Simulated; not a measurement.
# AsP: a trial structure relaxed

Aim: relax a trial structure of AsP and see where it ends.

Method: DFT PBE, scalar-relativistic, plane waves, PAW.

### 1 The system as given

Symmetry: Pmmm, No. 47, orthorhombic system. Conventional cell: a = 2.724 Å, b = 5.447 Å, c = 14.000 Å, α = 90.00°, β = 90.00°, γ = 90.00°. P (site symmetry mmm) has 2 As at 2.72 Å and 2 P at 2.72 Å as nearest neighbours. As (site symmetry mmm) has 2 P at 2.72 Å and 2 As at 2.72 Å as nearest neighbours.

As a file:

```
CELL_PARAMETERS angstrom
5.44746 0.00000 0.00000
0.00000 2.72373 0.00000
0.00000 0.00000 14.00000
ATOMIC_POSITIONS crystal
P 0.50000 0.00000 0.50000
As 0.00000 0.00000 0.50000
```

The cell is invented: ordered sheet modelled on a layer of Sn (1 of 2 As to P). Lengths come from tabulated atomic sizes and are only a guess.

It is a sheet, periodic along a and b, with vacuum along c; volumes and pressures of the box carry no meaning, and space groups named for it are those of the box.

### 2 Probe: one point on a coarse mesh

Contents of input.yaml:

```yaml
crystal:
  lattice:
    - [5.44746043, 0.0, 0.0]
    - [0.0, 2.72373022, 0.0]
    - [0.0, 0.0, 14.0]
  atoms:
    - { symbol: P, position: [0.5, 0.0, 0.5] }
    - { symbol: As, position: [0.0, 0.0, 0.5] }
  periodic: [true, true, false]
basis:
  ecutwfc: 420
kpoints:
  mp_grid: { grid: [4, 6, 1] }
hamiltonian:
  xc: pbe
scf:
  occupations: { method: gaussian, width: 0.1 }
  lower_state_search: "off"
output:
  forces: true
  stress: true
  eigenvalues: true
```

On the command line:

```console
> dft run input.yaml --threads 1 --pin off --max-ram 2048MiB --backend cpu --events-out ev --progress --plain --runs-dir out
```

The program printed, cut to the lines that bear on the results:

```text
[...]
SCF converged after 7 iterations
Free energy (F): -5609.904400 eV
[...]
E sigma→0 (E₀):  -5609.894262 eV
Entropy (-TS):   -0.020274 eV (-10.137 meV/atom)
Fermi energy:    -5.356369 eV
[...]
--- Forces (eV/Å), atoms counted from 1 ---
  atom   1  P     -0.00000000     0.00000000     0.00000000
  atom   2  As     0.00000000     0.00000000     0.00000000
[...]
--- 2D stress c σ (N/m, compression-positive) ---
       -4.345061      -0.000000       0.000000
       -0.000000      -6.584099      -0.000000
        0.000000       0.000000       0.000000
  P = ½ c Tr σ = -5.4646 N/m
--- Band table (eV; the first three rows and the last of 12) ---
  k-point 0: bands = ["-41.0043", "-40.9859", "-40.9847", "-40.9547", "-40.9452", "-17.5475", "-14.4022", "-9.9942", "-7.9095", "-5.2258", "-1.2132 (-1.2134°)", "-0.2179", "-0.1588", "-0.0373"]
[...]
  ° read free of the cell's end (the report's vacuum.weakly_bound_levels)
```

Wall time 5.8 s (1 thread of Arm Neoverse V1, shared host); peak memory 0.47 GiB.

From the probe: largest force 0.00 eV/Å, gap on this mesh none (metal). A cheap, loose relaxation comes first.

### 3 Coarse relaxation

input.yaml: that of step 2 with these lines changed.

```diff
@@ -22 +22,6 @@
   eigenvalues: true
+relax:
+  adjacent_minimum: "off"
+  f_tol: 0.04
+  max_steps: 70
+  cell: { stress_2d_tol: 0.16 }
```

On the command line:

```console
> dft run input.yaml --threads 1 --pin off --max-ram 2048MiB --backend cpu --events-out ev --progress --plain --runs-dir out
```

The program printed:

```text
Warning: crystal.periodic: the lattice vector that does not repeat stood 0.000° off the slab's normal, 14.000 Å along it as the deck builds it. The run solves the slab on a vector along the normal, 23.800 Å long, with every atom where it was (on the deck's vector they left 14.00 Å outside them, and the widest stretch free of ions among them is 0.00 Å). A fractional position that the run reports is one of the run's cell, which starts as this one, and not of the deck's: it goes into a deck with that cell's vectors. The slab on that cell runs as it stands in a deck that lists each atom with its symbol and moment, types crystal.periodic and leaves out crystal.checkpoint, crystal.saddle_side, crystal.structure_sha256, crystal.space_group, crystal.setting, crystal.reduce_to_primitive, crystal.supercell, crystal.defects and each atom's wyckoff. Where those keys changed the vectors of the plane, lay the indices of each lattice_plane and lattice_line anew on these rows. Along the normal they count this vector already. An outside_sphere can name other atoms there (type this run's as sites). In the order of the run's atom list the slab is: crystal.lattice: [[5.44746043, 0.0, 0.0], [0.0, 2.72373022, 0.0], [0.0, 0.0, 23.8]]; position: [0.5, 0.0, 0.2941176470588235]; position: [0.0, 0.0, 0.2941176470588235];
Warning: RAYON_NUM_THREADS=1 ignored (pool sized by the plan → 1); use --threads N
crystal.periodic: the lattice vector that does not repeat stood 0.000° off the slab's normal, 14.000 Å along it as the deck builds it. The run solves the slab on a vector along the normal, 23.800 Å long, with every atom where it was (on the deck's vector they left 14.00 Å outside them, and the widest stretch free of ions among them is 0.00 Å). A fractional position that the run reports is one of the run's cell, which starts as this one, and not of the deck's: it goes into a deck with that cell's vectors. The slab on that cell runs as it stands in a deck that lists each atom with its symbol and moment, types crystal.periodic and leaves out crystal.checkpoint, crystal.saddle_side, crystal.structure_sha256, crystal.space_group, crystal.setting, crystal.reduce_to_primitive, crystal.supercell, crystal.defects and each atom's wyckoff. Where those keys changed the vectors of the plane, lay the indices of each lattice_plane and lattice_line anew on these rows. Along the normal they count this vector already. An outside_sphere can name other atoms there (type this run's as sites). In the order of the run's atom list the slab is: crystal.lattice: [[5.44746043, 0.0, 0.0], [0.0, 2.72373022, 0.0], [0.0, 0.0, 23.8]]; position: [0.5, 0.0, 0.2941176470588235]; position: [0.0, 0.0, 0.2941176470588235];
Engine: dft, aarch64-unknown-linux-gnu
Pseudopotentials: kind: paw
Pseudopotential: P, paw, valence charge 5, recommended cutoff 420 eV (normal), P.paw
Pseudopotential: As, paw, valence charge 15, recommended cutoff 420 eV (normal), As.paw
Functional definition: PBE
  parameter kappa = 0.804
  parameter beta = 0.06672455060314922
  exchange = pbe_x(kappa = kappa, mu = beta*pi^2/3)
  correlation = pbe_c(beta = beta)
Crystal: 2 atoms, lattice volume = 353.130 Å³
Basis set: ecut = 420 eV, 6917 PW (Γ), exchange–correlation on 80×40×320 points (8 copies of the dense FFT grid, shifted against one another)
Bands: 14, of which v1, the nominal top of the filled ones, is band 10 counted from 1 (9 counted from 0)
Symmetry: 8 space group operations
Space group: Pmmm (ITA 47), of the structure as read, at distance tolerance 7.1e-5 Å
k-points: 12 of 24
Non-local potential: P, projectors of the file, l = 0: 2, l = 1: 2, l = 2: 2
Non-local potential: As, projectors of the file, l = 0: 2, l = 1: 2, l = 2: 3, l = 3: 1
PAW form: soft (Blöchl's): semilocal exchange-correlation on the pseudo side does not see the compensation charge
PAW one-centre angular grid: P, 110 points (default); XC on 64 Gauss nodes
PAW one-centre angular grid: As, 590 points (default); XC on 64 Gauss nodes
Initial density: superposition of atomic densities (neutral atoms: chi_scale 0, normalization atom), corrected by the library's trained network
Initial wavefunctions: pseudopotential atomic-orbital guess
Functional: x = pbe(κ = 0.804, μ = 0.2195149727645171), c = pbe(β = 0.06672455060314922)
SCF iter   1: F=—  HF=-5609.904153 eV  |F-HF|=—  |Δ(HF+E_count)|=         —  Δρ=1.20e-3  dr2=9.38e-3  ethr=1.77e-3  ⟨swp⟩=10.9  Hψ=1311  notcnv=0
preconditioner: auto → LDOS  [metal: Δε(μ)=0.099 eV  Ē_g=8.404 eV  σ=0.100 eV  W_gap=0.50  n_scr=30 (ndim 8)  ℏωp=6.2 eV  f_vac=0.804  D(μ)=3.87/eV (n_scr^D=24)  β→1.0]
SCF iter   2: F=—  HF=-5609.904346 eV  |F-HF|=—  |Δ(HF+E_count)|=   1.93e-4  Δρ=7.56e-4  dr2=1.82e-3  ethr=4.69e-5  ⟨swp⟩=3.1  Hψ=404  notcnv=0  defer=2
SCF iter   3: F=—  HF=-5609.904396 eV  |F-HF|=—  |Δ(HF+E_count)|=   4.97e-5  Δρ=1.79e-4  dr2=3.14e-4  ethr=9.10e-6  ⟨swp⟩=2.2  Hψ=241  notcnv=0  defer=2
SCF iter   4: F=—  HF=-5609.904406 eV  |F-HF|=—  |Δ(HF+E_count)|=   1.06e-5  Δρ=6.62e-5  dr2=4.76e-5  ethr=1.57e-6  ⟨swp⟩=2.8  Hψ=246  notcnv=0  defer=2
SCF iter   5: F=—  HF=-5609.904400 eV  |F-HF|=—  |Δ(HF+E_count)|=   5.80e-6  Δρ=2.20e-5  dr2=5.52e-6  ethr=2.38e-7  ⟨swp⟩=2.4  Hψ=236  notcnv=0  defer=2
SCF iter   6: F=—  HF=-5609.904400 eV  |F-HF|=—  |Δ(HF+E_count)|=   7.27e-7  Δρ=1.12e-5  dr2=1.40e-6  ethr=2.76e-8  ⟨swp⟩=2.8  Hψ=321  notcnv=0  defer=2
iter 7 did not close the SCF: its close was put off until two iterations running show no level that it waits for move by more than its bar (scf_convergence_deferred on its scf_iter line)
SCF iter   7: F=-5609.904400 eV  HF=-5609.904399 eV  |F-HF|=1.56e-7  |Δ(HF+E_count)|=   2.09e-7  Δρ=3.91e-6  dr2=4.63e-8  ethr=5.00e-10  ⟨swp⟩=9.4  Hψ=1102  notcnv=0
SCF iter   8: F=-5609.904400 eV  HF=-5609.904400 eV  |F-HF|=8.70e-9  |Δ(HF+E_count)|=   1.58e-7  Δρ=1.26e-6  dr2=6.15e-9  ethr=2.31e-10  ⟨swp⟩=4.7  Hψ=779  notcnv=0
SCF 1 converged in 8 iterations: F = -5609.904400 eV  dr2 = 6.15e-9
relax step   1: F+E_penalty+E_count = -5609.90439955 eV  Δ(F+E_penalty+E_count) = +0.000e0 eV  max|allowed force component| = 3.944e-31 eV/Å  Δτ_max = 0.0000 Å  P = -5.465 N/m  Ω = 353.130 Å³  fix = [c, alpha, beta]  reactions: c -0.000 N/m  (8 SCF iters, dr2 threshold 1.00e-7 eV, accepted)
Crystal: 2 atoms, lattice volume = 325.108 Å³
Basis set: ecut = 420 eV, 6399 PW (Γ), exchange–correlation on 80×40×320 points (8 copies of the dense FFT grid, shifted against one another)
Initial density: handed on by an earlier stage of this run
Initial wavefunctions: those handed on with the density
iter 1 solved again at ethr=2.82e-5 eV; its pass at ethr=3.10e-3 eV (dr2=5.63e-3 eV) is discarded
SCF iter   1: F=—  HF=-5610.273656 eV  |F-HF|=—  |Δ(HF+E_count)|=         —  Δρ=9.79e-4  dr2=6.00e-3  ethr=2.82e-5  ⟨swp⟩=3.6  Hψ=1506  notcnv=0
preconditioner: auto → LDOS  [metal: Δε(μ)=0.125 eV  Ē_g=8.936 eV  σ=0.100 eV  W_gap=0.49  n_scr=30 (ndim 8)  ℏωp=6.5 eV  f_vac=0.795  D(μ)=2.12/eV (n_scr^D=8)  β→1.0]
SCF iter   2: F=—  HF=-5610.271897 eV  |F-HF|=—  |Δ(HF+E_count)|=   1.76e-3  Δρ=4.33e-4  dr2=6.11e-4  ethr=2.82e-5  ⟨swp⟩=2.2  Hψ=268  notcnv=0
SCF iter   3: F=—  HF=-5610.272114 eV  |F-HF|=—  |Δ(HF+E_count)|=   2.17e-4  Δρ=1.19e-4  dr2=9.66e-5  ethr=3.06e-6  ⟨swp⟩=2.2  Hψ=291  notcnv=0
SCF iter   4: F=—  HF=-5610.272095 eV  |F-HF|=—  |Δ(HF+E_count)|=   1.90e-5  Δρ=4.39e-5  dr2=1.42e-5  ethr=4.83e-7  ⟨swp⟩=2.7  Hψ=315  notcnv=0
SCF iter   5: F=—  HF=-5610.272092 eV  |F-HF|=—  |Δ(HF+E_count)|=   2.98e-6  Δρ=1.23e-5  dr2=1.00e-6  ethr=7.12e-8  ⟨swp⟩=2.2  Hψ=296  notcnv=0
iter 6 did not close the SCF: its close was put off until two iterations running show no level that it waits for move by more than its bar (scf_convergence_deferred on its scf_iter line)
SCF iter   6: F=-5610.272093 eV  HF=-5610.272093 eV  |F-HF|=2.32e-8  |Δ(HF+E_count)|=   2.36e-7  Δρ=3.61e-6  dr2=9.49e-8  ethr=1.00e-9  ⟨swp⟩=12.2  Hψ=1075  notcnv=0
iter 7 did not close the SCF: its close was put off until two iterations running show no level that it waits for move by more than its bar (scf_convergence_deferred on its scf_iter line)
SCF iter   7: F=-5610.272093 eV  HF=-5610.272093 eV  |F-HF|=4.94e-9  |Δ(HF+E_count)|=   7.19e-8  Δρ=7.55e-7  dr2=4.04e-9  ethr=4.75e-10  ⟨swp⟩=5.1  Hψ=701  notcnv=0
SCF iter   8: F=-5610.272093 eV  HF=-5610.272093 eV  |F-HF|=2.52e-9  |Δ(HF+E_count)|=   5.74e-9  Δρ=1.42e-7  dr2=5.42e-11  ethr=2.02e-11  ⟨swp⟩=3.1  Hψ=687  notcnv=0
SCF 2 converged in 8 iterations: F = -5610.272093 eV  dr2 = 5.42e-11
relax step   2: F+E_penalty+E_count = -5610.27209278 eV  Δ(F+E_penalty+E_count) = -3.677e-1 eV  max|allowed force component| = 4.930e-31 eV/Å  Δτ_max = 0.0000 Å  P = -3.790 N/m  Ω = 325.108 Å³  energy of the carried Pulay correction = +4.042e-4 eV  fix = [c, alpha, beta]  reactions: c -0.000 N/m  (8 SCF iters, dr2 threshold 2.00e-7 eV, accepted)
Crystal: 2 atoms, lattice volume = 297.742 Å³
Basis set: ecut = 420 eV, 5787 PW (Γ), exchange–correlation on 80×40×320 points (8 copies of the dense FFT grid, shifted against one another)
iter 1 solved again at ethr=1.23e-4 eV; its pass at ethr=3.10e-3 eV (dr2=2.46e-2 eV) is discarded
SCF iter   1: F=—  HF=-5610.504250 eV  |F-HF|=—  |Δ(HF+E_count)|=         —  Δρ=2.54e-3  dr2=2.47e-2  ethr=1.23e-4  ⟨swp⟩=2.3  Hψ=1562  notcnv=0
preconditioner: auto → LDOS  [insulator: Δε(μ)=0.157 eV  Ē_g=9.464 eV  σ=0.100 eV  W_gap=0.73  n_scr=30 (ndim 8)  ℏωp=6.8 eV  f_vac=0.796  D(μ)=1.63/eV (n_scr^D=6)  ε∞_Penn≈1.5  β→1.0]
SCF iter   2: F=—  HF=-5610.501070 eV  |F-HF|=—  |Δ(HF+E_count)|=   3.18e-3  Δρ=5.15e-4  dr2=8.02e-4  ethr=1.23e-4  ⟨swp⟩=2.2  Hψ=264  notcnv=0
SCF iter   3: F=—  HF=-5610.501212 eV  |F-HF|=—  |Δ(HF+E_count)|=   1.42e-4  Δρ=1.20e-4  dr2=4.73e-5  ethr=4.01e-6  ⟨swp⟩=2.8  Hψ=350  notcnv=0
SCF iter   4: F=—  HF=-5610.501236 eV  |F-HF|=—  |Δ(HF+E_count)|=   2.40e-5  Δρ=3.99e-5  dr2=8.78e-6  ethr=2.36e-7  ⟨swp⟩=2.5  Hψ=319  notcnv=0
SCF iter   5: F=—  HF=-5610.501237 eV  |F-HF|=—  |Δ(HF+E_count)|=   1.02e-6  Δρ=1.50e-5  dr2=1.90e-6  ethr=4.39e-8  ⟨swp⟩=2.8  Hψ=308  notcnv=0
iter 6 did not close the SCF: its close was put off until two iterations running show no level that it waits for move by more than its bar (scf_convergence_deferred on its scf_iter line)
SCF iter   6: F=-5610.501236 eV  HF=-5610.501236 eV  |F-HF|=5.10e-8  |Δ(HF+E_count)|=   6.57e-7  Δρ=4.83e-6  dr2=1.35e-7  ethr=1.00e-9  ⟨swp⟩=9.2  Hψ=1192  notcnv=0
iter 7 did not close the SCF: its close was put off until two iterations running show no level that it waits for move by more than its bar (scf_convergence_deferred on its scf_iter line)
SCF iter   7: F=-5610.501236 eV  HF=-5610.501236 eV  |F-HF|=1.28e-8  |Δ(HF+E_count)|=   1.17e-7  Δρ=9.55e-7  dr2=5.20e-9  ethr=6.77e-10  ⟨swp⟩=4.7  Hψ=795  notcnv=0
SCF iter   8: F=-5610.501236 eV  HF=-5610.501236 eV  |F-HF|=3.47e-9  |Δ(HF+E_count)|=   1.07e-8  Δρ=1.91e-7  dr2=2.40e-10  ethr=2.60e-11  ⟨swp⟩=2.6  Hψ=629  notcnv=0
SCF 3 converged in 8 iterations: F = -5610.501236 eV  dr2 = 2.40e-10
relax step   3: F+E_penalty+E_count = -5610.50123632 eV  Δ(F+E_penalty+E_count) = -2.291e-1 eV  max|allowed force component| = 1.726e-31 eV/Å  Δτ_max = 0.0000 Å  P = -2.413 N/m  Ω = 297.742 Å³  energy of the carried Pulay correction = +8.325e-4 eV  fix = [c, alpha, beta]  reactions: c -0.000 N/m  (8 SCF iters, dr2 threshold 2.00e-7 eV, accepted)
[... 17 lines left out ...]
relax step   4: F+E_penalty+E_count = -5610.55941684 eV  Δ(F+E_penalty+E_count) = -5.818e-2 eV  max|allowed force component| = 2.367e-30 eV/Å  Δτ_max = 0.0000 Å  P = +0.154 N/m  Ω = 278.579 Å³  energy of the carried Pulay correction = +1.155e-3 eV  fix = [c, alpha, beta]  reactions: c +0.000 N/m  (9 SCF iters, dr2 threshold 2.00e-7 eV, accepted)
[... 14 lines left out ...]
relax step   5: F+E_penalty+E_count = -5610.57208966 eV  Δ(F+E_penalty+E_count) = -1.267e-2 eV  max|allowed force component| = 2.958e-31 eV/Å  Δτ_max = 0.0000 Å  P = +0.001 N/m  Ω = 279.268 Å³  energy of the carried Pulay correction = +1.143e-3 eV  fix = [c, alpha, beta]  reactions: c -0.000 N/m  (7 SCF iters, dr2 threshold 2.00e-7 eV, accepted)
[... 13 lines left out ...]
relax step   6: F+E_penalty+E_count = -5610.57246941 eV  Δ(F+E_penalty+E_count) = -3.797e-4 eV  max|allowed force component| = 1.972e-31 eV/Å  Δτ_max = 0.0000 Å  P = -0.008 N/m  Ω = 279.360 Å³  energy of the carried Pulay correction = +1.141e-3 eV  fix = [c, alpha, beta]  reactions: c -0.000 N/m  (6 SCF iters, dr2 threshold 2.00e-7 eV, accepted)
Basis set: ecut = 420 eV, 5433 PW (Γ), exchange–correlation on 72×32×320 points (8 copies of the dense FFT grid, shifted against one another)
Initial wavefunctions: pseudopotential atomic-orbital guess (no wavefunctions were taken with the density)
iter 1 solved again at ethr=9.68e-7 eV; its pass at ethr=3.10e-3 eV (dr2=1.94e-4 eV) is discarded
SCF iter   1: F=—  HF=-5610.571772 eV  |F-HF|=—  |Δ(HF+E_count)|=         —  Δρ=3.03e-5  dr2=4.58e-7  ethr=9.68e-7  ⟨swp⟩=5.6  Hψ=2104  notcnv=0
eigensolver tolerance schedule: the retry pair's looser diagonalisation over-reported the residual by 421.56 of it (diagonalisation noise at 0.15 of the residual, at the tolerance the schedule requests for it); recorded, not acted on — ethr = c·dr2/N_el stays at c = 1.0e-1
preconditioner: auto → LDOS  [metal: Δε(μ)=0.023 eV  Ē_g=9.909 eV  σ=0.100 eV  W_gap=0.13  n_scr=30 (ndim 8)  ℏωp=7.0 eV  f_vac=0.799  D(μ)=2.06/eV (n_scr^D=8)  β→1.0]
SCF iter   2: F=—  HF=-5610.571777 eV  |F-HF|=—  |Δ(HF+E_count)|=   5.56e-6  Δρ=9.73e-6  dr2=4.16e-7  ethr=2.29e-9  ⟨swp⟩=3.5  Hψ=380  notcnv=0
SCF iter   3: F=—  HF=-5610.571776 eV  |F-HF|=—  |Δ(HF+E_count)|=   9.65e-7  Δρ=2.85e-6  dr2=3.15e-8  ethr=2.08e-9  ⟨swp⟩=2.6  Hψ=314  notcnv=0
SCF iter   4: F=—  HF=-5610.571776 eV  |F-HF|=—  |Δ(HF+E_count)|=   5.42e-9  Δρ=4.64e-7  dr2=1.91e-10  ethr=1.02e-12  ⟨swp⟩=15.0  Hψ=1451  notcnv=0
iter 5 met the thresholds in force, and the SCF goes on: an eigenvalue changes by 1.50 meV, over its tolerance of 1.01 meV (output.eigenvalues, Limitations)
SCF iter   5: F=-5610.571776 eV  HF=-5610.571776 eV  |F-HF|=5.89e-10  |Δ(HF+E_count)|=   2.28e-9  Δρ=9.85e-8  dr2=1.20e-11  ethr=1.00e-12  ⟨swp⟩=7.2  Hψ=805  notcnv=0
SCF iter   6: F=-5610.571776 eV  HF=-5610.571776 eV  |F-HF|=2.91e-11  |Δ(HF+E_count)|=  5.73e-10  Δρ=1.62e-8  dr2=8.72e-13  ethr=1.00e-12  ⟨swp⟩=4.1  Hψ=638  notcnv=0
SCF 7 converged in 6 iterations: F = -5610.571776 eV  dr2 = 8.72e-13
relax step   7: F+E_penalty+E_count = -5610.57177611 eV  Δ(F+E_penalty+E_count) = +6.933e-4 eV  max|allowed force component| = 1.972e-31 eV/Å  Δτ_max = 0.0000 Å  P = -0.011 N/m  Ω = 279.360 Å³  fix = [c, alpha, beta]  reactions: c -0.000 N/m  stress off target by 1.86e-2 N/m on what of the cell is left free  SCF on the basis re-selected at this cell (its energy is not comparable with the rows above)  (6 SCF iters)
basis re-selected at this cell: Δ(F+E_penalty+E_count) = +6.933e-4 eV, ΔP = -0.003 N/m vs the last step (what re-selecting the basis moved, of the pressure what is left beyond the Pulay correction that the steps carried, after the strain that the cell walked since its last selection, with what the two solves' SCF thresholds leave and, on support functions, any second-order correction that the steps lacked; it is no measure of the basis error at this ecutwfc). The dense FFT grid was sized anew with the basis: this SCF ran on 36×16×160 points, the steps before it on 40×20×160, so part of this shift can come from that change (see relax.cell in the input reference). This SCF's stress stands 1.86e-2 N/m from its target on what of the cell is left free (relax.cell.stress_2d_tol is 1.60e-1 N/m) and its largest allowed force component is 1.97e-31 eV/Å (relax.f_tol is 4.00e-2 eV/Å): within both
SCF converged after 6 iterations
an eigenvalue changed by more than its tolerance at an iteration that met the thresholds in force, so the SCF went on 1 time: the last check found none over its tolerance
Free energy (F): -5610.571776 eV
Harris-Foulkes:  -5610.571776 eV  (|F-HF|=2.91e-11)
Internal energy: -5610.561481 eV  (E = F + TS)
E sigma→0 (E₀):  -5610.566628 eV
Entropy (-TS):   -0.010295 eV (-5.148 meV/atom)
Fermi energy:    -5.155201 eV
--- Per-component energies (eV) ---
  E_band       = -519.369112
  E_kinetic    = 171.690493
  E_local      = -18459.961900  (includes V_loc(G=0)·N_el)
  E_nonlocal   = -636.739391
  E_hartree    = 9159.963194
  E_xc         = -139.507447
  E_vxc        = -138.435884  (∫ρ·V_xc dr)
  E_paw        = -2404.668417  (= ΣΔE_a)
  E_vpaw       = 224.151110  (= ΣTr[D̂ρ^β])
  E_aug_tail   = 0.000012  (compensation charges beyond the density's cutoff)
  E_ewald      = 6698.661975
  E_smearing   = -0.010295  (= −TS)
  E_closure    = 0.000000  (closes the sum)
  Σ components = -5610.571776   (vs F -5610.571776, Δ=0.00e0)
--- Forces (eV/Å), atoms counted from 1 ---
  atom   1  P     -0.00000000     0.00000000     0.00000000
  atom   2  As     0.00000000     0.00000000     0.00000000
  max |Σ_I F_I| component: 3.94e-31 eV/Å
--- 2D stress c σ (N/m, compression-positive) ---
       -0.018609      -0.000000       0.000000
       -0.000000      -0.002972      -0.000000
        0.000000      -0.000000      -0.000000
  P = ½ c Tr σ = -0.0108 N/m
--- Band table (eV; the first three rows and the last of 12) ---
  k-point 0: bands = ["-41.1979", "-40.9553", "-40.9464", "-40.9393", "-40.9227", "-19.6286", "-15.2258", "-11.7720", "-9.1682", "-5.5047", "-1.5586 (-1.5587°)", "-0.2526 (-0.2674°)", "-0.1594", "0.4443"]
  k-point 1: bands = ["-41.1148", "-40.9685", "-40.9518", "-40.9515", "-40.9433", "-18.9091", "-14.5230", "-11.1048", "-8.4710", "-4.8327", "-1.9344", "-0.7496 (-0.7497°)", "0.4925", "0.5459"]
  k-point 2: bands = ["-41.0266", "-41.0087", "-40.9553", "-40.9379", "-40.9370", "-16.7675", "-12.4145", "-9.2747", "-7.8663", "-6.5053", "-4.0739", "-2.9584", "1.4242", "1.4560"]
  k-point 11: bands = ["-41.0555", "-41.0371", "-40.9433", "-40.9339", "-40.8626", "-12.8507", "-12.3655", "-10.9304", "-10.5814", "-3.5182", "-3.2207", "-1.7854", "-1.2165", "1.1465"]
  ° read free of the cell's end (the report's vacuum.weakly_bound_levels)
--- Relaxed structure (6 steps of the walk, 6 accepted, 1 SCFs on fresh bases) ---
  F+E_penalty+E_count = -5610.57177611 eV   max|allowed force component| = 1.972e-31 eV/Å   (the final SCF, on the basis selected at the relaxed cell)
  cell:  # Å, volume = 279.3600 Å³
    - [4.985331660497893, -4.304481618181713e-33, 4.559206109572327e-96]
    - [-2.1522408130417635e-33, 2.3544700016385502, -1.549660813700571e-80]
    - [1.9919209474243283e-95, -1.35409619848744e-79, 23.8]
  atoms:
    - { symbol: P, position: [0.5, 1.3837379100996635e-37, 0.29411764705882354] }
    - { symbol: As, position: [-6.628994725393659e-36, -1.3837379100990513e-37, 0.29411764705882354] }
```

It took 46 s on 1 thread of Arm Neoverse V1, shared host; peak memory 0.48 GiB.

Relaxation path:

```tsv
step	energy from step 1 (eV/cell)	largest force component (eV/Å)	area (Å²)
1	0.0000	0.0000	14.837
2	-0.3677	0.0000	13.660
3	-0.5968	0.0000	12.510
4	-0.6550	0.0000	11.705
5	-0.6677	0.0000	11.734
6	-0.6681	0.0000	11.738
7	-0.6674	0.0000	11.738
```

Step 1 is the start. The plane-wave basis is chosen anew at step 7, where the geometry repeats and the energy can jump. The program itself set the box along c to 23.8 Å, to cut off the images.

```tsv
	before	after
a (Å)	5.447	4.985
b (Å)	2.724	2.354
γ (°)	90.0	90.0
area (Å²/atom)	7.42	5.87
thickness between outermost nuclei (Å)	0.00	0.00
shortest distance (Å)	2.724	2.354
layer group	pmmm (No. 37)	pmmm (No. 37)
```

(Continued in part 2 of 2.)
